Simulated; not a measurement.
**AgHS: molecular dynamics**

Aim: follow the molecule's vibrations and see whether its bonds hold. The start is relaxed first. Runs: 150 steps of 0.25 fs at constant energy, with velocities drawn for 300 K; 150 steps of 0.5 fs under a Nosé-Hoover thermostat at 200 K. SMILES of the start: [SH][Ag].

Method: RKS BHLYP/def2-SVP.

### 1 The structure to begin with

Bond lengths: S1–Ag2 2.462 Å, S1–H3 1.500 Å. Angles: Ag2–S1–H3 125.8°.

Structure file:

```xyz
3

S    -0.3836   -0.4979   -0.2724
Ag    1.7306   -0.1355    0.9352
H    -1.3579    0.5685   -0.6760
```

### 2 Relaxing the start

File input.yaml:

```yaml
crystal:
  periodic: [false, false, false]
  atoms:
    - { symbol: S, position_ang: [-0.3836, -0.4979, -0.2724] }
    - { symbol: Ag, position_ang: [1.7306, -0.1355, 0.9352] }
    - { symbol: H, position_ang: [-1.3579, 0.5685, -0.676] }
basis:
  gaussian: { orbitals: def2-SVP }
hamiltonian:
  xc: { name: BHLYP }
relax:
  f_tol: 0.02
  max_steps: 40
scf:
  lower_state_search: "off"
```

Launch:

```bash
> dft run input.yaml --threads 1 --pin off --max-ram 2048MiB --backend cpu --events-out ev --progress --plain --runs-dir out
```

Output (excerpt; [...] marks lines left out):

```text
Warning: RAYON_NUM_THREADS=1 ignored (pool sized by the plan → 1); use --threads N
[...]
Functional definition: BHLYP
[...]
600 factors; integrals over basis functions are off by at most 2.7e-4 eV
[...]
mean field -14844.13932105 eV, -545.5120583297 hartree, gradient 3.8e-6 eV, S^2 0.000000; 0 other end points of the search recorded, 0 dependent functions left out
[...]
reference -14844.13945903 eV, -545.5120634001 hartree; 18, 18 occupied and 36, 36 virtual orbitals, 600 factors
relax step   1: F+E_penalty+E_count = -14844.13932105 eV  Δ(F+E_penalty+E_count) = +0.000e0 eV  max|allowed force component| = 2.379e0 eV/Å  Δτ_max = 0.0000 Å  (15 SCF iters, accepted)
[...]
relax step   5: F+E_penalty+E_count = -14844.78599320 eV  Δ(F+E_penalty+E_count) = -3.368e-4 eV  max|allowed force component| = 2.073e-2 eV/Å  Δτ_max = 0.0035 Å  (17 SCF iters, accepted)
[...]
relax step   6: F+E_penalty+E_count = -14844.78602457 eV  Δ(F+E_penalty+E_count) = -3.138e-5 eV  max|allowed force component| = 4.167e-3 eV/Å  Δτ_max = 0.0020 Å  (16 SCF iters, accepted)
Total energy: -14844.78616129 eV, -545.5358292700 hartree
Atom 0 at    -0.487181    -0.662219    -0.349734 Å, force     0.002247     0.004167     0.001753 eV/Å
Atom 1 at     1.458012     0.016446     0.804131 Å, force    -0.002512    -0.001408    -0.001556 eV/Å
Atom 2 at    -0.981731     0.580873    -0.467597 Å, force     0.000264    -0.002758    -0.000197 eV/Å
Dipole moment:     0.747060     0.412456     0.461967 e Å
Checks for a lower state left out: stability, starts, cluster_reference, orbital_swaps, neighbouring_geometries, increment
```

Wall time 8.8 s (1 thread of Intel Xeon at 2.70GHz, shared host); peak memory 0.11 GiB.

Step by step:

```tsv
step	energy from step 1 (eV)	largest force component (eV/Å)
1	0.0000	2.3791
2	-0.4668	1.2137
3	-0.6407	0.1728
4	-0.6463	0.0694
5	-0.6467	0.0207
6	-0.6467	0.0042
```

Step 1 is the start.

After: Bond lengths: S1–Ag2 2.361 Å, S1–H3 1.343 Å. Angles: Ag2–S1–H3 94.6°.

### 3 Run 1

150 steps of 0.25 fs at constant energy, with velocities drawn for 300 K, from the relaxed start.

File input.yaml:

```yaml
crystal:
  periodic: [false, false, false]
  atoms:
    - { symbol: S, position_ang: [-0.487181, -0.662219, -0.349734] }
    - { symbol: Ag, position_ang: [1.458012, 0.016446, 0.804131] }
    - { symbol: H, position_ang: [-0.981731, 0.580873, -0.467597] }
basis:
  gaussian: { orbitals: def2-SVP }
hamiltonian:
  xc: { name: BHLYP }
md:
  timestep: 0.25
  n_steps: 150
  ensemble: nve
  temperature: 300.0
  initial_velocities: maxwell_boltzmann
  seed: 748897
scf:
  lower_state_search: "off"
```

Launch:

```bash
> dft run input.yaml --threads 1 --pin off --max-ram 2048MiB --backend cpu --events-out ev --progress --plain --runs-dir out
```

Output (excerpt; [...] marks lines left out):

```text
Warning: RAYON_NUM_THREADS=1 ignored (pool sized by the plan → 1); use --threads N
[...]
[... 1 set-up line as earlier in the session ...]
[...]
598 factors; integrals over basis functions are off by at most 2.3e-4 eV
[...]
mean field -14844.78602265 eV, -545.5358241752 hartree, gradient 8.3e-6 eV, S^2 0.000000; 0 other end points of the search recorded, 0 dependent functions left out
[...]
reference -14844.78615938 eV, -545.5358291998 hartree; 18, 18 occupied and 36, 36 virtual orbitals, 598 factors
md step     0: t =     0.00 fs  T =   300.0 K  F+E_penalty+E_count = -14844.78602265 eV  E_kin = 0.038778 eV  conserved = -14844.74724465 eV  (15 SCF iters)
[...]
md step    19: t =     4.75 fs  T =   245.2 K  F+E_penalty+E_count = -14844.77893263 eV  E_kin = 0.031689 eV  conserved = -14844.74724339 eV  (16 SCF iters)
[...]
md step    38: t =     9.50 fs  T =   128.6 K  F+E_penalty+E_count = -14844.76386670 eV  E_kin = 0.016626 eV  conserved = -14844.74724073 eV  (16 SCF iters)
[...]
md step    57: t =    14.25 fs  T =    52.8 K  F+E_penalty+E_count = -14844.75406702 eV  E_kin = 0.006828 eV  conserved = -14844.74723933 eV  (15 SCF iters)
[...]
md step    74: t =    18.50 fs  T =    66.2 K  F+E_penalty+E_count = -14844.75579438 eV  E_kin = 0.008554 eV  conserved = -14844.74724048 eV  (15 SCF iters)
md step    75: t =    18.75 fs  T =    68.8 K  F+E_penalty+E_count = -14844.75613900 eV  E_kin = 0.008898 eV  conserved = -14844.74724051 eV  (15 SCF iters)
```

### 4 The log goes on: dynamics from the start

The log, continued (excerpt; [...] marks lines left out):

```text
md step    76: t =    19.00 fs  T =    71.7 K  F+E_penalty+E_count = -14844.75650461 eV  E_kin = 0.009264 eV  conserved = -14844.74724055 eV  (15 SCF iters)
[...]
md step    94: t =    23.50 fs  T =   138.3 K  F+E_penalty+E_count = -14844.76512344 eV  E_kin = 0.017881 eV  conserved = -14844.74724285 eV  (16 SCF iters)
[...]
md step   112: t =    28.00 fs  T =   175.0 K  F+E_penalty+E_count = -14844.76986446 eV  E_kin = 0.022621 eV  conserved = -14844.74724386 eV  (16 SCF iters)
[...]
md step   130: t =    32.50 fs  T =   146.5 K  F+E_penalty+E_count = -14844.76617599 eV  E_kin = 0.018934 eV  conserved = -14844.74724239 eV  (16 SCF iters)
[...]
md step   148: t =    37.00 fs  T =    99.9 K  F+E_penalty+E_count = -14844.76015941 eV  E_kin = 0.012919 eV  conserved = -14844.74724065 eV  (16 SCF iters)
[...]
md step   149: t =    37.25 fs  T =    98.1 K  F+E_penalty+E_count = -14844.75992482 eV  E_kin = 0.012684 eV  conserved = -14844.74724050 eV  (16 SCF iters)
[...]
md step   150: t =    37.50 fs  T =    96.5 K  F+E_penalty+E_count = -14844.75971518 eV  E_kin = 0.012475 eV  conserved = -14844.74724051 eV  (16 SCF iters)
Total energy: -14844.75985143 eV, -545.5348624003 hartree
Atom 0 at    -0.465301    -0.658287    -0.337214 Å, force    -0.164324     0.004172    -0.089850 eV/Å
Atom 1 at     1.450063     0.014785     0.799554 Å, force     0.381262    -0.011045     0.208300 eV/Å
Atom 2 at    -0.827045     0.633609    -0.375992 Å, force    -0.216938     0.006873    -0.118450 eV/Å
Dipole moment:     0.734281     0.423715     0.456335 e Å
Checks for a lower state left out: stability, starts, cluster_reference, orbital_swaps, neighbouring_geometries, increment
```

It took 3.9 min on 1 thread of Intel Xeon at 2.70GHz, shared host; peak memory 0.1 GiB.

### 5 What the atoms did

The trajectory, every 11 steps (energies from step 0):

```tsv
time (fs)	T (K)	potential energy change (meV/atom)	total energy change (meV/atom)
0.0	300	0.0	0.00
2.8	281	0.8	0.00
5.5	228	3.1	0.00
8.2	159	6.1	0.00
11.0	97	8.8	0.00
13.8	57	10.5	0.00
16.5	51	10.7	0.00
19.2	75	9.7	0.00
22.0	115	8.0	0.00
24.8	154	6.3	0.00
27.5	174	5.4	0.00
30.2	168	5.7	0.00
33.0	141	6.9	0.00
35.8	111	8.1	0.00
37.5	97	8.8	0.00
```

time (fs), T (K) and a bar:
```
      0.0        300 ##############################
      1.8        292 #############################
      3.2        273 ###########################
      5.0        240 #######################
      6.5        204 ##################
      8.2        159 #############
      9.8        123 #########
     11.5         87 ####
     13.0         64 ##
     14.8         50 
     16.2         50 
     18.0         61 #
     19.5         78 ###
     21.2        103 ######
     22.8        127 #########
     24.5        151 ############
     26.0        166 ##############
     27.8        175 ###############
     29.2        173 ###############
     31.0        162 #############
     32.5        146 ############
     34.2        127 #########
     35.8        111 #######
     37.5         97 ######
```

### 6 Positions and forces

Positions (Å) and forces (eV/Å):

```xyz
3
time_fs=4.8 T=245 dE=0.0071
S    -0.475   -0.656   -0.342   -0.210   -0.155   -0.135
Ag    1.455    0.015    0.802    0.116    0.112    0.078
H    -1.042    0.550   -0.505    0.094    0.043    0.057
3
time_fs=9.5 T=129 dE=0.0222
S    -0.464   -0.651   -0.335   -0.420   -0.241   -0.261
Ag    1.452    0.014    0.800    0.240    0.205    0.158
H    -1.082    0.527   -0.529    0.180    0.036    0.103
3
time_fs=14.0 T=55 dE=0.0317
S    -0.456   -0.648   -0.331   -0.474   -0.438   -0.315
Ag    1.450    0.013    0.799    0.348    0.258    0.223
H    -1.087    0.515   -0.534    0.127    0.180    0.092
3
time_fs=18.8 T=69 dE=0.0299
S    -0.451   -0.647   -0.328   -0.604   -0.297   -0.369
Ag    1.448    0.012    0.798    0.437    0.265    0.273
H    -1.063    0.534   -0.518    0.166    0.031    0.095
3
time_fs=23.5 T=138 dE=0.0209
S    -0.449   -0.648   -0.327   -0.563   -0.246   -0.340
Ag    1.447    0.012    0.798    0.489    0.224    0.296
H    -1.006    0.564   -0.483    0.074    0.022    0.044
3
time_fs=28.0 T=175 dE=0.0162
S    -0.452   -0.651   -0.329   -0.464   -0.154   -0.274
Ag    1.447    0.013    0.798    0.497    0.152    0.292
H    -0.937    0.596   -0.441   -0.033    0.002   -0.018
3
time_fs=32.8 T=144 dE=0.0202
S    -0.457   -0.655   -0.332   -0.362    0.071   -0.191
Ag    1.448    0.014    0.798    0.461    0.066    0.262
H    -0.871    0.626   -0.401   -0.099   -0.137   -0.071
3
time_fs=37.5 T=97 dE=0.0263
S    -0.465   -0.658   -0.337   -0.164    0.004   -0.090
Ag    1.450    0.015    0.800    0.381   -0.011    0.208
H    -0.827    0.634   -0.376   -0.217    0.007   -0.118
```

On run 1: The temperature starts at 300 K and averages 136 K in the second half, where it ranges from 69 to 175 K; a mean near half the start is what vibrations about a minimum give, since they share energy equally between motion and strain. The total energy strays from its start by at most 0.00 meV/atom, under 0.1 % of the mean kinetic energy, which is good for a step of 0.25 fs. The bonding pattern survives the run.

### 7 Run 2

150 steps of 0.5 fs under a Nosé-Hoover thermostat at 200 K, from the relaxed start.

input.yaml: that of step 3 with these lines changed.

```diff
@@ -11,8 +11,9 @@
 md:
-  timestep: 0.25
+  timestep: 0.5
   n_steps: 150
-  ensemble: nve
-  temperature: 300.0
+  ensemble: nvt_nose_hoover
+  temperature: 200.0
   initial_velocities: maxwell_boltzmann
-  seed: 748897
+  seed: 877050
+  nose_hoover: { tau: 100.0, chain_length: 1 }
 scf:
```

Launch:

```bash
> dft run input.yaml --threads 1 --pin off --max-ram 2048MiB --backend cpu --events-out ev --progress --plain --runs-dir out
```

Output (excerpt; [...] marks lines left out):

```text
Warning: RAYON_NUM_THREADS=1 ignored (pool sized by the plan → 1); use --threads N
[...]
[... 1 set-up line as earlier in the session ...]
[...]
598 factors; integrals over basis functions are off by at most 2.3e-4 eV
[...]
mean field -14844.78602265 eV, -545.5358241752 hartree, gradient 8.3e-6 eV, S^2 0.000000; 0 other end points of the search recorded, 0 dependent functions left out
[...]
reference -14844.78615938 eV, -545.5358291998 hartree; 18, 18 occupied and 36, 36 virtual orbitals, 598 factors
md step     0: t =     0.00 fs  T =   200.0 K  F+E_penalty+E_count = -14844.78602265 eV  E_kin = 0.025852 eV  conserved = -14844.76017065 eV  (15 SCF iters)
[...]
md step    19: t =     9.50 fs  T =    11.0 K  F+E_penalty+E_count = -14844.76114412 eV  E_kin = 0.001421 eV  conserved = -14844.75977151 eV  (15 SCF iters)
[...]
md step    38: t =    19.00 fs  T =   167.3 K  F+E_penalty+E_count = -14844.78155044 eV  E_kin = 0.021631 eV  conserved = -14844.76014532 eV  (16 SCF iters)
[...]
md step    57: t =    28.50 fs  T =    75.1 K  F+E_penalty+E_count = -14844.76910192 eV  E_kin = 0.009714 eV  conserved = -14844.75988697 eV  (16 SCF iters)
[...]
md step    74: t =    37.00 fs  T =   160.2 K  F+E_penalty+E_count = -14844.77986404 eV  E_kin = 0.020711 eV  conserved = -14844.76009042 eV  (16 SCF iters)
md step    75: t =    37.50 fs  T =   120.1 K  F+E_penalty+E_count = -14844.77455794 eV  E_kin = 0.015524 eV  conserved = -14844.76000306 eV  (15 SCF iters)
```

### 8 The output, continued: dynamics from the start

The log, continued (excerpt; [...] marks lines left out):

```text
md step    76: t =    38.00 fs  T =    74.5 K  F+E_penalty+E_count = -14844.76855337 eV  E_kin = 0.009633 eV  conserved = -14844.75991279 eV  (15 SCF iters)
[...]
md step    94: t =    47.00 fs  T =   121.9 K  F+E_penalty+E_count = -14844.77441730 eV  E_kin = 0.015762 eV  conserved = -14844.76002469 eV  (15 SCF iters)
[...]
md step   112: t =    56.00 fs  T =   128.3 K  F+E_penalty+E_count = -14844.77441865 eV  E_kin = 0.016580 eV  conserved = -14844.75999002 eV  (16 SCF iters)
[...]
md step   130: t =    65.00 fs  T =    89.7 K  F+E_penalty+E_count = -14844.76872952 eV  E_kin = 0.011592 eV  conserved = -14844.75991450 eV  (16 SCF iters)
[...]
md step   148: t =    74.00 fs  T =   108.0 K  F+E_penalty+E_count = -14844.77015001 eV  E_kin = 0.013960 eV  conserved = -14844.75992731 eV  (15 SCF iters)
[...]
md step   149: t =    74.50 fs  T =    62.2 K  F+E_penalty+E_count = -14844.76410704 eV  E_kin = 0.008046 eV  conserved = -14844.75983712 eV  (16 SCF iters)
[...]
md step   150: t =    75.00 fs  T =    28.0 K  F+E_penalty+E_count = -14844.75959226 eV  E_kin = 0.003616 eV  conserved = -14844.75977268 eV  (15 SCF iters)
Total energy: -14844.75972881 eV, -545.5348578941 hartree
Atom 0 at    -0.484330    -0.663777    -0.348359 Å, force    -0.360663     1.045786    -0.068694 eV/Å
Atom 1 at     1.456885     0.016368     0.803501 Å, force     0.049387    -0.020676     0.024597 eV/Å
Atom 2 at    -0.951775     0.638775    -0.443945 Å, force     0.311276    -1.025110     0.044098 eV/Å
Dipole moment:     0.747503     0.413268     0.462311 e Å
Checks for a lower state left out: stability, starts, cluster_reference, orbital_swaps, neighbouring_geometries, increment
```

Run time: 3.9 min. Hardware: 1 thread of Intel Xeon at 2.70GHz, shared host; peak memory 0.11 GiB.

### 9 Frames and traces

The trajectory, every 8 steps (energies from step 0):

```tsv
time (fs)	T (K)	potential energy change (meV/atom)	conserved energy change (meV/atom)
0.0	200	0.0	0.00
4.0	47	6.7	0.11
8.0	77	5.4	0.08
12.0	177	1.0	0.00
16.0	24	7.7	0.11
20.0	86	5.1	0.07
24.0	197	0.2	0.00
28.0	41	7.1	0.12
32.0	104	4.4	0.07
36.0	187	0.9	0.00
40.0	17	8.3	0.12
44.0	95	5.0	0.06
48.0	195	0.7	0.00
52.0	35	7.8	0.12
56.0	128	3.9	0.06
60.0	204	0.6	0.00
64.0	17	8.9	0.13
68.0	114	4.8	0.06
72.0	193	1.5	0.00
75.0	28	8.8	0.13
```

time (fs), T (K) and a bar:
```
      0.0        200 ##############################
      3.5         24 ###
      6.5        188 ############################
     10.0         38 #####
     13.0        141 #####################
     16.5         60 ########
     19.5        132 ###################
     23.0        136 ####################
     26.0         87 ############
     29.5        160 ########################
     32.5         56 ########
     36.0        187 ############################
     39.0          8 
     42.5        185 ############################
     45.5          7 
     49.0        178 ###########################
     52.0         35 ####
     55.5        176 ##########################
     58.5         80 ###########
     62.0         99 ##############
     65.0         90 #############
     68.5         61 ########
     71.5        157 #######################
     75.0         28 ###
```

### 10 Snapshots as a file

Extended XYZ, with forces in eV/Å:

```xyz
3
time_fs=9.5 T=11 dE=0.0249
S    -0.490   -0.663   -0.352    0.472   -1.034    0.132
Ag    1.458    0.017    0.804   -0.004   -0.054   -0.009
H    -0.924    0.564   -0.438   -0.468    1.088   -0.123
3
time_fs=19.0 T=167 dE=0.0045
S    -0.491   -0.664   -0.352    0.203   -0.258    0.080
Ag    1.459    0.017    0.805   -0.020   -0.053   -0.018
H    -0.937    0.587   -0.442   -0.183    0.311   -0.062
3
time_fs=28.0 T=41 dE=0.0214
S    -0.489   -0.664   -0.351   -0.344    0.932   -0.073
Ag    1.459    0.017    0.805   -0.041   -0.006   -0.023
H    -1.003    0.615   -0.475    0.385   -0.926    0.097
3
time_fs=37.5 T=120 dE=0.0115
S    -0.488   -0.662   -0.350   -0.294    0.531   -0.096
Ag    1.459    0.016    0.804   -0.043    0.038   -0.019
H    -1.042    0.580   -0.501    0.337   -0.569    0.115
3
time_fs=47.0 T=122 dE=0.0116
S    -0.487   -0.660   -0.349    0.274   -0.754    0.057
Ag    1.458    0.016    0.804   -0.021    0.033   -0.008
H    -1.014    0.538   -0.490   -0.252    0.721   -0.049
3
time_fs=56.0 T=128 dE=0.0116
S    -0.486   -0.661   -0.349    0.303   -0.764    0.072
Ag    1.458    0.016    0.804    0.015   -0.005    0.007
H    -0.965    0.558   -0.461   -0.318    0.769   -0.080
3
time_fs=65.5 T=136 dE=0.0112
S    -0.485   -0.664   -0.349   -0.188    0.663   -0.021
Ag    1.457    0.017    0.804    0.045   -0.035    0.020
H    -0.936    0.625   -0.437    0.143   -0.628    0.001
3
time_fs=75.0 T=28 dE=0.0264
S    -0.484   -0.664   -0.348   -0.361    1.046   -0.069
Ag    1.457    0.016    0.803    0.049   -0.021    0.025
H    -0.952    0.639   -0.444    0.311   -1.025    0.044
```

On run 2: Against a set 200 K the second half averages 105 K with a spread of 68 K. The conserved energy strays from its start by at most 0.15 meV/atom, 3.4 % of the mean kinetic energy, fair for a step of 0.5 fs. No bond forms or breaks.

### 11 Outcome

| quantity | value |
| --- | --- |
| relaxation of the start | 5 moves, 0.647 eV lower |
| run 1: length | 150 steps of 0.25 fs |
| run 1: temperature, first and last step | 300 and 97 K |
| run 1: temperature, second half | mean 136 K, from 69 to 175 K |
| run 1: potential energy, second half | +7 meV/atom from this run's first step |
| run 1: largest change of the total energy | 0.00 meV/atom |
| run 1: bonds formed or broken | 0 |
| run 2: length | 150 steps of 0.5 fs |
| run 2: temperature, first and last step | 200 and 28 K |
| run 2: temperature, second half | mean 105 K, from 1 to 215 K |
| run 2: potential energy, second half | +5 meV/atom from this run's first step |
| run 2: largest change of the conserved energy | 0.15 meV/atom |
| run 2: bonds formed or broken | 0 |

**Reading.** Mean temperatures of the second halves: 136 K, 105 K. No bond formed or broke in any run. 75 fs on 3 atoms is far too short and small for converged averages. The nuclei move classically, without zero-point motion, which matters most for hydrogen.
